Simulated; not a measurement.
# SrCo2As2: the cost of one run

Program: an electronic-structure code. Level of theory: DFT r²SCAN, scalar-relativistic, plane waves, PAW. These are calculated values, not measurements.

## (1) Starting point

The structure is tetragonal, space group I4/mmm (No. 139). The conventional cell has a = 3.981 Å, b = 3.981 Å, c = 11.409 Å, α = 90.00°, β = 90.00°, γ = 90.00°. Sr (site symmetry 4/mmm) is surrounded by 8 As at 3.28 Å and 8 Co at 3.48 Å. Co (site symmetry -4m2) is surrounded by 4 As at 2.31 Å. Around As (site symmetry 4mm) lie 4 Co at 2.31 Å and 4 Sr at 3.28 Å.

Structure file:

```cif
data_structure
_symmetry_space_group_name_H-M 'P 1'
_symmetry_Int_Tables_number 1
_cell_length_a 3.9806
_cell_length_b 3.9806
_cell_length_c 11.4090
_cell_angle_alpha 90.000
_cell_angle_beta 90.000
_cell_angle_gamma 90.000
_cell_volume 180.77
loop_
_atom_site_label
_atom_site_type_symbol
_atom_site_fract_x
_atom_site_fract_y
_atom_site_fract_z
_atom_site_occupancy
Sr1 Sr 0.00000 0.00000 0.00000 1
Co1 Co 0.00000 0.50000 0.25000 1
Co2 Co 0.50000 0.00000 0.25000 1
As1 As 0.00000 0.00000 0.35212 1
As2 As 0.00000 0.00000 0.64788 1
Sr2 Sr 0.50000 0.50000 0.50000 1
Co3 Co 0.50000 0.00000 0.75000 1
Co4 Co 0.00000 0.50000 0.75000 1
As3 As 0.50000 0.50000 0.85212 1
As4 As 0.50000 0.50000 0.14788 1
```

The moments start at Co 0.78, -0.78 μB.

## (2) The electronic structure

input.yaml

```yaml
crystal:
  lattice:
    - [3.9805556851, 0.0, 0.0]
    - [0.0, 3.9805556851, 0.0]
    - [0.0, 0.0, 11.409009537]
  atoms:
    - { symbol: Sr, position: [0.0, 0.0, 9.43e-08] }
    - { symbol: Co, position: [0.0, 0.5, 0.25], spin: 0.78 }
    - { symbol: Co, position: [0.5, 0.0, 0.25], spin: 0.78 }
    - { symbol: As, position: [0.0, 0.0, 0.3521207528] }
    - { symbol: As, position: [0.0, 0.0, 0.6478792352] }
    - { symbol: Sr, position: [0.5, 0.5, 0.4999999057] }
    - { symbol: Co, position: [0.5, 1.0, 0.75], spin: -0.78 }
    - { symbol: Co, position: [1.0, 0.5, 0.75], spin: -0.78 }
    - { symbol: As, position: [0.5, 0.5, 0.8521207648] }
    - { symbol: As, position: [0.5, 0.5, 1.1478792472] }
basis:
  ecutwfc: 500
  ecutrho_ratio: 4
kpoints:
  mp_grid: { grid: [10, 10, 4] }
  band_path:
    path:
      - [[0.0, 0.0, 0.0], [0.5, 0.5, 0.0], [0.5, 0.5, 0.5], [0.5, 0.0, 0.5], [0.0, 0.0, 0.0], [0.0, 0.0, 1.0], [0.43913586, 0.0, 1.0]]
      - [[0.56086414, 0.0, 0.0], [0.0, 0.0, 0.0]]
      - [[0.5, 0.5, 0.0], [0.56086414, 0.43913586, 0.0]]
      - [[0.43913586, 0.43913586, 1.0], [0.0, 0.0, 1.0]]
    npoints: 10
hamiltonian:
  xc: r2scan
scf:
  occupations: { method: gaussian, width: 0.05 }
  n_extra_bands: 42
output:
  forces: true
  stress: true
  eigenvalues: true
  populations: true
  dos: { projected: true, de: 0.02, nscf_kmesh: { grid: [15, 15, 6] } }
  bader: false
magnetization:
  spin_polarized: true
checkpoint:
  read: start.run
  write: ck
  compress: false
  write_wavefunctions: false
  write_every: 100000
```

The run starts from a saved state of the same cell, the folder start.run.

The run is started by

```
$ dft run input.yaml --threads 4 --pin off --max-ram 10240MiB --backend cpu --events-out ev --progress --plain --runs-dir out
```

Q: Estimate wall time and peak memory on 4 threads of Intel Xeon Platinum 8488C (Sapphire Rapids), shared host.

About 2.8 min, with a peak of 3.6 GiB.
